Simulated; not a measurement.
# FeI2: the cost of one run

Program: an electronic-structure code. Level of theory: DFT PBE+U (U_eff = 4 eV on Fe 3d), scalar-relativistic, plane waves, PAW. These are calculated values, not measurements.

The COD entry's cell or inner coordinates are ideal or old and differ from later refinements, so a difference from it is no clean test against experiment.

**1. The system as given**

The structure is trigonal, space group P-3m1 (No. 164). The conventional cell has a = 4.068 Å, b = 4.068 Å, c = 6.798 Å, α = 90.00°, β = 90.00°, γ = 120.00°. Around Fe (site symmetry -3m) lie 6 I at 2.90 Å. Around I (site symmetry 3m) lie 3 Fe at 2.90 Å.

Structure file:

```
Fe I
1.0
     4.06849    0.00000    0.00000
    -2.03425    3.52342    0.00000
     0.00000    0.00000    6.79760
Fe I
1 2
Cartesian
  0.0000 0.0000 0.0000
  0.0000 2.3489 1.6994
  2.0342 1.1745 5.0982
```

Starting moments: Fe 4.00 μB.

**2. Seeding the open shells on a coarse mesh**

Input file input.yaml:

```yaml
crystal:
  lattice:
    - [4.0684908444, 0.0, 0.0]
    - [-2.0342454223, 3.5234164265, 0.0]
    - [0.0, 0.0, 6.7976041944]
  atoms:
    - { symbol: Fe, position: [0.0, 0.0, 0.0], spin: 4.0 }
    - { symbol: I, position: [0.3333333333, 0.6666666667, 0.25] }
    - { symbol: I, position: [0.6666666667, 0.3333333333, 0.75] }
basis:
  ecutwfc: 420
  ecutrho_ratio: 4
kpoints:
  mp_grid: { grid: [4, 4, 2] }
hamiltonian:
  xc: pbe
  hubbard: { sites: [{ species: Fe, l: d, u_eff: 4.0 }] }
scf:
  occupations: { method: gaussian, width: 0.05 }
output:
  forces: true
  stress: true
  eigenvalues: true
  populations: true
  hubbard: { sites: [{ species: Fe, l: d }] }
magnetization:
  spin_polarized: true
```

Run with:

```console
dft run input.yaml --threads 4 --pin off --max-ram 7168MiB --backend cpu --events-out ev --progress --plain --runs-dir out
```

Q: Estimate wall time and peak memory on 4 threads of Arm Neoverse V2, shared host.

About 45 s, with a peak of 0.65 GiB.
